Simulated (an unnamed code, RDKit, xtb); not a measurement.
# C8H8O: ranking a sample of isomers

Which of a sample of isomers of C8H8O is the most stable in the gas at 298.15 K, and what are its properties? The sample is small against all isomers, and the most stable one of this formula need not be in it.

The funnel: GFN2-xTB relaxations, single points with a density functional, relaxations at PBE-D3(BJ)/def2-SVP, harmonic vibrations (at GFN2-xTB), and a last energy at a higher level. All values are calculated.

### 1 Possible bonding patterns

Isomers were taken from a list of plausible structures; this is a sample, not all of them. That gives 14 candidates.

```
label                                SMILES     spin
 c005                   C=C1C=C(C=O)C(=C)C1  singlet
 c020                        CC(=O)c1ccccc1  singlet
 c121                   C=C=C[C@H](C#CC)C=O  singlet
 c135                        C#CC(=O)CCC#CC  singlet
 c182  O[C@]12C=C[C@@H]3[C@H](C=C1)[C@@H]32  singlet
 c230                    C#CCC#C[C@H](C)C=O  singlet
 c234                          C=COc1ccccc1  singlet
 c417                         COc1cccc2c1C2  singlet
 c435            C#CC1=C[C@@H]1[C@@H](C)C=O  singlet
 c641                     C#CC(=C)C(=C)OC=C  singlet
 c767                    C#CC#CC[C@H](O)C=C  singlet
 c889                        Cc1ccccc(=O)c1  singlet
 c958           C=CC1=C[C@@]2(O)C=C[C@@H]12  singlet
 c983                        CCC#CC#CC(C)=O  singlet
```

Candidates are built by distance geometry, with a force field where one applies, in up to four conformers (letters a to d).

### 2 Search with GFN2-xTB

All 31 starts are relaxed the same way. One of them, c958a (taken from a list of plausible isomers, embedded by distance geometry and MMFF94), in full:

start.xyz

```xyz
17
c958a
C     -0.103309    -1.934393    -1.896824
C     -0.904511    -1.603785    -0.881633
C     -0.772506    -0.276826    -0.051665
C     -1.453089     0.219877     0.988815
C     -0.509757     1.438860     1.072668
C      0.718554     1.313009     1.863638
C      1.454802     0.849210     0.806022
C      0.250477     0.861669    -0.145789
O     -1.189058     2.729425     0.974211
H      0.717713    -1.303737    -2.196148
H     -0.270593    -2.842606    -2.440543
H     -1.726366    -2.251109    -0.589443
H     -2.302477    -0.060217     1.550069
H     -0.430368     3.351670     0.769023
H      0.974058     1.612769     2.870581
H      2.461999     0.526869     0.669197
H      0.268337     1.447276    -1.044367
```

Launch:

```
xtb start.xyz --gfn 2 --opt
```

Output, shortened:

```text
* xtb version 6.7.1
[...]
          :  # basis functions                  44          :
[...]
          :  # electrons                        46          :
[...]
          :  Hamiltonian                  GFN2-xTB          :
[...]
          :  net charge                          0          :
          :  unpaired electrons                  0          :
[...]
   *** convergence criteria satisfied after 11 iterations ***
[...]
   *** GEOMETRY OPTIMIZATION CONVERGED AFTER 10 ITERATIONS ***
[...]
   *** convergence criteria satisfied after 3 iterations ***
[...]
         ::                     SUMMARY                     ::
         :::::::::::::::::::::::::::::::::::::::::::::::::::::
         :: total energy             -25.127975590609 Eh    ::
         :: gradient norm              0.000645615774 Eh/a0 ::
         :: HOMO-LUMO gap              3.247573913020 eV    ::
         ::.................................................::
         :: SCC energy               -25.521338784278 Eh    ::
         :: -> isotropic ES            0.024271806001 Eh    ::
         :: -> anisotropic ES          0.003228228547 Eh    ::
         :: -> anisotropic XC          0.013840021337 Eh    ::
         :: -> dispersion             -0.013177874493 Eh    ::
         :: repulsion energy           0.393363193669 Eh    ::
         :: add. restraining           0.000000000000 Eh    ::
         :: total charge               0.000000000000 e     ::
         :::::::::::::::::::::::::::::::::::::::::::::::::::::
[...]
        23        2.0000           -0.3794073             -10.3242 (HOMO)
        24                         -0.2600612              -7.0766 (LUMO)
[...]
     #   Z          covCN         q      C6AA      α(0)
     1   6 C        2.843    -0.082    30.050     8.984
     2   6 C        2.887    -0.027    28.669     8.778
     3   6 C        3.244     0.009    26.843     8.395
     4   6 C        3.171    -0.053    28.917     8.784
     5   6 C        4.375     0.147    18.138     6.048
     6   6 C        3.177    -0.066    29.195     8.823
     7   6 C        3.192    -0.037    28.394     8.690
     8   6 C        4.425    -0.049    21.355     6.563
     9   8 O        1.657    -0.421    21.253     6.223
    10   1 H        0.926     0.047     2.362     2.403
    11   1 H        0.926     0.041     2.440     2.443
    12   1 H        0.925     0.041     2.432     2.439
    13   1 H        0.926     0.043     2.406     2.425
    14   1 H        0.805     0.294     0.738     1.350
[...]
molecular dipole:
                 x           y           z       tot (Debye)
 q only:        0.457      -0.072      -0.194
   full:        0.677      -0.020      -0.194       1.791
molecular quadrupole (traceless):
[...]
          | TOTAL ENERGY              -25.127975590609 Eh   |
          | GRADIENT NORM               0.000645615774 Eh/α |
          | HOMO-LUMO GAP               3.247573913020 eV   |
           -------------------------------------------------
[...]
```

### 3 What the search left

31 of the 31 relaxations converged; 1 ended on a minimum already found. 30 distinct structures remain, the lowest 22 here:

```
label  start                          SMILES after     spin  energy (kcal/mol)
c020a  drawn                        CC(=O)c1ccccc1  singlet                0.0
c234a  drawn                          C=COc1ccccc1  singlet               12.0
c234b  drawn                          C=COc1ccccc1  singlet               12.0
c889a  drawn                        Cc1ccccc(=O)c1  singlet               23.8
c182a  drawn  O[C@]12C=C[C@@H]3[C@H](C=C1)[C@@H]32  singlet               26.4
c005b  drawn                   C=C1C=C(C=O)C(=C)C1  singlet               34.5
c005a  drawn                   C=C1C=C(C=O)C(=C)C1  singlet               34.9
c417a  drawn                         COc1cccc2c1C2  singlet               48.0
c983a  drawn                        CCC#CC#CC(C)=O  singlet               66.7
c958a  drawn           C=CC1=C[C@@]2(O)C=C[C@@H]12  singlet               74.6
c135a  drawn                        C#CC(=O)CCC#CC  singlet               77.2
c135c  drawn                        C#CC(=O)CCC#CC  singlet               77.4
c135b  drawn                        C#CC(=O)CCC#CC  singlet               77.8
c641a  drawn                     C#CC(=C)C(=C)OC=C  singlet               81.6
c641b  drawn                     C#CC(=C)C(=C)OC=C  singlet               82.3
c230b  drawn                    C#CCC#C[C@H](C)C=O  singlet               83.6
c121c  drawn                   C=C=C[C@H](C#CC)C=O  singlet               83.6
c230a  drawn                    C#CCC#C[C@H](C)C=O  singlet               83.8
c121b  drawn                   C=C=C[C@H](C#CC)C=O  singlet               83.9
c121a  drawn                   C=C=C[C@H](C#CC)C=O  singlet               84.5
c230c  drawn                    C#CCC#C[C@H](C)C=O  singlet               84.7
c121d  drawn                   C=C=C[C@H](C#CC)C=O  singlet               85.5
```

### 4 Second filter: single points

A choice of the minima (the low ones first, few conformers of a pattern, up to a cap) and the lowest that fell apart get a single point at r2SCAN-D4/def2-SVP on the tight-binding geometry, and one at HF/STO-3G for comparison. The lowest singlets are also tried as triplets at the same geometry (label ending in t). The first, c020a:

input.yaml

```yaml
crystal:
  periodic: [false, false, false]
  atoms:
    - {symbol: C, position_ang: [-0.296905, -0.483540, -2.476496]}
    - {symbol: C, position_ang: [0.527549, 0.355849, -1.530268]}
    - {symbol: C, position_ang: [0.104861, 0.386406, -0.105516]}
    - {symbol: C, position_ang: [0.859980, 1.158967, 0.778425]}
    - {symbol: C, position_ang: [0.524138, 1.234359, 2.115534]}
    - {symbol: C, position_ang: [-0.574408, 0.536309, 2.590839]}
    - {symbol: C, position_ang: [-1.331518, -0.234535, 1.723020]}
    - {symbol: C, position_ang: [-0.998084, -0.312142, 0.383436]}
    - {symbol: O, position_ang: [1.493736, 0.976691, -1.914509]}
    - {symbol: H, position_ang: [0.121015, -0.408052, -3.477134]}
    - {symbol: H, position_ang: [-0.285247, -1.524295, -2.160053]}
    - {symbol: H, position_ang: [-1.326418, -0.132826, -2.489265]}
    - {symbol: H, position_ang: [1.711857, 1.694941, 0.386995]}
    - {symbol: H, position_ang: [1.116817, 1.835561, 2.788973]}
    - {symbol: H, position_ang: [-0.841106, 0.591392, 3.635870]}
    - {symbol: H, position_ang: [-2.187776, -0.778515, 2.094171]}
    - {symbol: H, position_ang: [-1.601852, -0.918596, -0.273443]}
basis:
  gaussian:
    orbitals: def2-SVP
hamiltonian:
  xc: {name: r2SCAN}
  dispersion: d4
scf:
  lower_state_search: "off"
```

Launch:

```
dft run input.yaml --threads 4 --pin off --max-ram 8700MiB --events-out events.jsonl --progress --plain --runs-dir runs
```

Output, shortened:

```text
Warning: RAYON_NUM_THREADS=4 ignored (pool sized by the plan → 4); use --threads N
Functional definition: r2SCAN
  name "r2SCAN"
[...]
1871 factors; their error is unknown
[...]
mean field -10459.76522662 eV, -384.3892821949 hartree, gradient 6.7e-6 eV, S^2 0.000000; 0 other end points of the search recorded, 0 dependent functions left out
reference -10459.76523776 eV, -384.3892826040 hartree; 32, 32 occupied and 134, 134 virtual orbitals, 1871 factors
Total energy: -10459.89164196 eV, -384.3939278728 hartree
Checks for a lower state left out: stability, starts, cluster_reference, orbital_swaps, neighbouring_geometries, increment
```

Run time: 1.8 s. Hardware: 4 threads of Intel Xeon Platinum 8488C (Sapphire Rapids), shared host; peak memory 0.25 GiB.

Relative energies in kcal/mol, each column from its lowest structure that stays in one piece:

```
 label                                SMILES     spin  GFN2-xTB  HF/STO-3G  r2SCAN-D4/def2-SVP
 c020a                        CC(=O)c1ccccc1  singlet       0.0        0.0                 0.0
 c234a                          C=COc1ccccc1  singlet      12.0       22.0                25.9
 c889a                        Cc1ccccc(=O)c1  singlet      23.8       42.5                27.0
 c234b                          C=COc1ccccc1  singlet      12.0       23.2                27.2
 c005b                   C=C1C=C(C=O)C(=C)C1  singlet      34.5       48.7                40.4
 c005a                   C=C1C=C(C=O)C(=C)C1  singlet      34.9       49.0                42.4
 c182a  O[C@]12C=C[C@@H]3[C@H](C=C1)[C@@H]32  singlet      26.4       40.4                58.0
 c417a                         COc1cccc2c1C2  singlet      48.0       65.8                71.4
c020at                        CC(=O)c1ccccc1  triplet         –          –                73.2
c889at                        Cc1ccccc(=O)c1  triplet         –          –                79.3
c234at                          C=COc1ccccc1  triplet         –          –               117.6
```

### 5 Refinement at PBE-D3(BJ)/def2-SVP

3 candidates are relaxed at PBE-D3(BJ)/def2-SVP (chosen among the lowest in one piece). The first, c020a:

input.yaml, as its differences from that of step 4:

```diff
@@ -21,8 +21,5 @@
 basis:
-  gaussian:
-    orbitals: def2-SVP
-hamiltonian:
-  xc: {name: r2SCAN}
-  dispersion: d4
-scf:
-  lower_state_search: "off"
+  gaussian: {orbitals: def2-SVP}
+hamiltonian: {xc: pbe, dispersion: d3bj}
+scf: {lower_state_search: off}
+relax: {f_tol: 0.006}
```

Launch:

```
dft run input.yaml --threads 4 --pin off --max-ram 8700MiB --events-out events.jsonl --progress --plain --runs-dir runs
```

Output, shortened:

```text
Warning: RAYON_NUM_THREADS=4 ignored (pool sized by the plan → 4); use --threads N
[...]
Functional definition: PBE
  name "PBE"
[...]
1871 factors; their error is unknown
[...]
mean field -10452.74388074 eV, -384.1312524928 hartree, gradient 3.6e-6 eV, S^2 0.000000; 0 other end points of the search recorded, 0 dependent functions left out
[...]
reference -10452.74391667 eV, -384.1312538132 hartree; 32, 32 occupied and 134, 134 virtual orbitals, 1871 factors
relax step   1: F+E_penalty+E_count = -10453.22349792 eV  Δ(F+E_penalty+E_count) = +0.000e0 eV  max|allowed force component| = 1.044e0 eV/Å  Δτ_max = 0.0000 Å  (22 SCF iters, accepted)
[...]
relax step   5: F+E_penalty+E_count = -10453.35645232 eV  Δ(F+E_penalty+E_count) = -1.178e-4 eV  max|allowed force component| = 1.367e-2 eV/Å  Δτ_max = 0.0037 Å  (24 SCF iters, accepted)
[...]
Atom 8 at     1.506119     0.982790    -1.929743 Å, force    -0.000283    -0.000307    -0.002756 eV/Å
Atom 9 at     0.152401    -0.400811    -3.523893 Å, force     0.000751     0.000675     0.001026 eV/Å
Atom 10 at    -0.300619    -1.553632    -2.207661 Å, force    -0.000551     0.000608     0.000158 eV/Å
Atom 11 at    -1.345631    -0.148303    -2.544332 Å, force     0.000289    -0.000036    -0.000043 eV/Å
Atom 12 at     1.738454     1.712256     0.371320 Å, force    -0.000259    -0.000245    -0.000362 eV/Å
Atom 13 at     1.139578     1.862174     2.826343 Å, force    -0.000537    -0.000316     0.000345 eV/Å
Atom 14 at    -0.847041     0.599815     3.692957 Å, force     0.000369     0.000154    -0.000233 eV/Å
Atom 15 at    -2.221222    -0.795917     2.131702 Å, force     0.000251     0.000242     0.000046 eV/Å
Atom 16 at    -1.621396    -0.934592    -0.280511 Å, force     0.000760     0.000480    -0.000348 eV/Å
Dipole moment:    -0.440641    -0.254527     0.297060 e Å
Checks for a lower state left out: stability, starts, cluster_reference, orbital_swaps, neighbouring_geometries, increment
```

It took 9.3 s on 4 threads of Intel Xeon Platinum 8488C (Sapphire Rapids), shared host; peak memory 0.24 GiB.

Energy change by step (eV): 0.0000, -0.1232, -0.1328, -0.1327, -0.1330, -0.1330.

After the run. Some bond lengths: C1–C2 1.519 Å, C2–C3 1.505 Å, C3–C4 1.412 Å, C4–C5 1.399 Å, C5–C6 1.406 Å, C6–C7 1.404 Å, C3–C8 1.411 Å, C7–C8 1.402 Å, C2–O9 1.226 Å, C1–H10 1.104 Å, C1–H11 1.110 Å, C1–H12 1.109 Å, C4–H13 1.100 Å, C5–H14 1.101 Å, C6–H15 1.101 Å, C7–H16 1.101 Å. Some angles: C1–C2–C3 118.4°, C1–C2–O9 121.0°, C3–C2–O9 120.6°, C2–C3–C4 117.8°, C2–C3–C8 123.1°, C4–C3–C8 119.1°, C3–C4–C5 120.6°, C4–C5–C6 120.0°, C5–C6–C7 120.0°, C6–C7–C8 120.0°.

### 6 Ranking at PBE-D3(BJ)/def2-SVP

```
label     spin  r2SCAN-D4/def2-SVP (kcal/mol)  PBE-D3(BJ)/def2-SVP, relaxed (kcal/mol)   time
c020a  singlet                            0.0                                      0.0  9.3 s
c234a  singlet                           25.9                                     24.8   12 s
c889a  singlet                           27.0                                     25.3   10 s
```

c020a: Some bond lengths: C1–C2 1.519 Å, C2–C3 1.505 Å, C3–C4 1.412 Å, C4–C5 1.399 Å, C5–C6 1.406 Å, C6–C7 1.404 Å, C3–C8 1.411 Å, C7–C8 1.402 Å, C2–O9 1.226 Å, C1–H10 1.104 Å, C1–H11 1.110 Å, C1–H12 1.109 Å, C4–H13 1.100 Å, C5–H14 1.101 Å, C6–H15 1.101 Å, C7–H16 1.101 Å. Some angles: C1–C2–C3 118.4°, C1–C2–O9 121.0°, C3–C2–O9 120.6°, C2–C3–C4 117.8°, C2–C3–C8 123.1°, C4–C3–C8 119.1°, C3–C4–C5 120.6°, C4–C5–C6 120.0°, C5–C6–C7 120.0°, C6–C7–C8 120.0°.

c234a: Some bond lengths: C1–C2 1.343 Å, C3–C4 1.408 Å, C4–C5 1.400 Å, C5–C6 1.406 Å, C6–C7 1.403 Å, C3–C8 1.408 Å, C7–C8 1.404 Å, C2–O9 1.369 Å, C3–O9 1.375 Å, C1–H10 1.100 Å, C1–H11 1.098 Å, C2–H12 1.105 Å, C4–H13 1.099 Å, C5–H14 1.101 Å, C6–H15 1.100 Å, C7–H16 1.101 Å. Some angles: C1–C2–O9 121.8°, C3–C4–C5 119.6°, C4–C3–C8 120.4°, C4–C3–O9 116.5°, C8–C3–O9 123.1°, C4–C5–C6 120.5°, C5–C6–C7 119.4°, C6–C7–C8 120.7°, C3–C8–C7 119.3°, C2–O9–C3 119.5°.

c889a: Some bond lengths: C1–C2 1.513 Å, C2–C3 1.447 Å, C3–C4 1.374 Å, C4–C5 1.436 Å, C5–C6 1.371 Å, C6–C7 1.477 Å, C2–C8 1.378 Å, C7–C8 1.476 Å, C7–O9 1.241 Å, C1–H10 1.111 Å, C1–H11 1.111 Å, C1–H12 1.105 Å, C3–H13 1.103 Å, C4–H14 1.102 Å, C5–H15 1.103 Å, C6–H16 1.103 Å. Some angles: C1–C2–C3 114.8°, C1–C2–C8 118.5°, C3–C2–C8 126.7°, C2–C3–C4 129.5°, C3–C4–C5 128.7°, C4–C5–C6 129.4°, C5–C6–C7 130.8°, C6–C7–C8 121.8°, C6–C7–O9 119.1°, C8–C7–O9 119.1°.

### 7 Harmonic analysis of the finalists

The lowest few in one piece go on as finalists. In this search the thermal terms come from GFN2-xTB at its own nearest minimum. The first, c020a:

start.xyz

```xyz
17
c020a
C     -0.289743    -0.487757    -2.515650
C      0.527226     0.350926    -1.547553
C      0.106592     0.388810    -0.102576
C      0.874118     1.172234     0.786088
C      0.535184     1.248651     2.140839
C     -0.578622     0.540953     2.626975
C     -1.349385    -0.241592     1.752370
C     -1.009374    -0.318031     0.393905
O      1.506119     0.982790    -1.929743
H      0.152401    -0.400811    -3.523893
H     -0.300619    -1.553632    -2.207661
H     -1.345631    -0.148303    -2.544332
H      1.738454     1.712256     0.371320
H      1.139578     1.862174     2.826343
H     -0.847041     0.599815     3.692957
H     -2.221222    -0.795917     2.131702
H     -1.621396    -0.934592    -0.280511
```

Launch:

```
xtb start.xyz --gfn 2 --ohess tight
```

Output, shortened:

```text
* xtb version 6.7.1
[...]
          :  # basis functions                  44          :
[...]
          :  # electrons                        46          :
[...]
          :  Hamiltonian                  GFN2-xTB          :
[...]
          :  net charge                          0          :
          :  unpaired electrons                  0          :
[...]
   *** convergence criteria satisfied after 11 iterations ***
[...]
   *** GEOMETRY OPTIMIZATION CONVERGED AFTER 6 ITERATIONS ***
[...]
   *** convergence criteria satisfied after 3 iterations ***
[...]
         ::                     SUMMARY                     ::
         :::::::::::::::::::::::::::::::::::::::::::::::::::::
         :: total energy             -25.246924821472 Eh    ::
         :: gradient norm              0.000072237089 Eh/a0 ::
         :: HOMO-LUMO gap              3.041981299799 eV    ::
         ::.................................................::
         :: SCC energy               -25.663704499068 Eh    ::
         :: -> isotropic ES            0.027135096453 Eh    ::
         :: -> anisotropic ES          0.001684370566 Eh    ::
         :: -> anisotropic XC          0.013515481349 Eh    ::
         :: -> dispersion             -0.013262488969 Eh    ::
         :: repulsion energy           0.416779677597 Eh    ::
         :: add. restraining           0.000000000000 Eh    ::
         :: total charge               0.000000000000 e     ::
         :::::::::::::::::::::::::::::::::::::::::::::::::::::
[...]
        23        2.0000           -0.3923770             -10.6771 (HOMO)
        24                         -0.2805862              -7.6351 (LUMO)
[...]
molecular dipole:
                 x           y           z       tot (Debye)
 q only:       -0.857      -0.489       0.599
   full:       -1.028      -0.601       0.663       3.464
molecular quadrupole (traceless):
[...]
          | TOTAL ENERGY              -25.246924821474 Eh   |
          | TOTAL ENTHALPY            -25.103899590988 Eh   |
          | TOTAL FREE ENERGY         -25.145737568606 Eh   |
          | GRADIENT NORM               0.000072245216 Eh/α |
[...]
```

### 8 Thermal terms of the finalists

As xtb prints them, at 298.15 K, with its own treatment of low modes:

```
label          SMILES     spin  lowest mode (cm⁻¹)  zero-point (kcal/mol)  G − E (kcal/mol)
c020a  CC(=O)c1ccccc1  singlet                  23                   84.1              63.5
c234a    C=COc1ccccc1  singlet                  70                   83.6              63.0
c889a  Cc1ccccc(=O)c1  singlet                  34                   83.8              63.1
```

### 9 Last filter: a higher level

Each finalist gets a single point at CCSD(T)/def2-SVP + MP2/def2-TZVPP - MP2/def2-SVP.

c020a, CCSD(T)/def2-SVP:

input.yaml

```yaml
crystal:
  periodic: [false, false, false]
  atoms:
    - {symbol: C, position_ang: [-0.289743, -0.487757, -2.515650]}
    - {symbol: C, position_ang: [0.527226, 0.350926, -1.547553]}
    - {symbol: C, position_ang: [0.106592, 0.388810, -0.102576]}
    - {symbol: C, position_ang: [0.874118, 1.172234, 0.786088]}
    - {symbol: C, position_ang: [0.535184, 1.248651, 2.140839]}
    - {symbol: C, position_ang: [-0.578622, 0.540953, 2.626975]}
    - {symbol: C, position_ang: [-1.349385, -0.241592, 1.752370]}
    - {symbol: C, position_ang: [-1.009374, -0.318031, 0.393905]}
    - {symbol: O, position_ang: [1.506119, 0.982790, -1.929743]}
    - {symbol: H, position_ang: [0.152401, -0.400811, -3.523893]}
    - {symbol: H, position_ang: [-0.300619, -1.553632, -2.207661]}
    - {symbol: H, position_ang: [-1.345631, -0.148303, -2.544332]}
    - {symbol: H, position_ang: [1.738454, 1.712256, 0.371320]}
    - {symbol: H, position_ang: [1.139578, 1.862174, 2.826343]}
    - {symbol: H, position_ang: [-0.847041, 0.599815, 3.692957]}
    - {symbol: H, position_ang: [-2.221222, -0.795917, 2.131702]}
    - {symbol: H, position_ang: [-1.621396, -0.934592, -0.280511]}
basis:
  gaussian:
    orbitals: def2-SVP
correlation:
  method: ccsd_t
  frozen_orbitals: {C: 1, H: 0, O: 1}
```

Launch:

```
dft run input.yaml --threads 4 --pin off --max-ram 8700MiB --events-out events.jsonl --progress --plain --runs-dir runs
```

Output, shortened:

```text
Warning: RAYON_NUM_THREADS=4 ignored (pool sized by the plan → 4); use --threads N
Functional definition: HF
  name "HF"
[...]
1717 factors; integrals over basis functions are off by at most 1.4e-3 eV
[...]
mean field -10399.81467584 eV, -382.1861400896 hartree, gradient 2.6e-6 eV, S^2 0.000000; 0 other end points of the search recorded, 0 dependent functions left out; unrestricted orbitals would lower it
9 core orbitals not correlated: weight in the atoms' cores, before any rotation towards them, 1.000 or more for the frozen orbitals, at most 0.000 for the correlated occupied ones
reference -10399.81467584 eV, -382.1861400896 hartree; 23, 23 occupied and 134, 134 virtual orbitals, 1717 factors
second order -33.45293872 eV of doubles, -0.00000000 eV of singles
cycle   1  -33.68072567 eV  change   -2.3e-1 eV  update   1.5e-1
[...]
cycle  10  -34.92013340 eV  change   -1.6e-5 eV  update   2.9e-5
perturbative correction -1.48408890 eV, -0.0545392611 hartree
Total energy: -10436.21889814 eV, -383.5239705836 hartree
```

Run time: 48 s. Hardware: 4 threads of Intel Xeon Platinum 8488C (Sapphire Rapids), shared host; peak memory 2.1 GiB.

(Continued in part 2 of 2.)
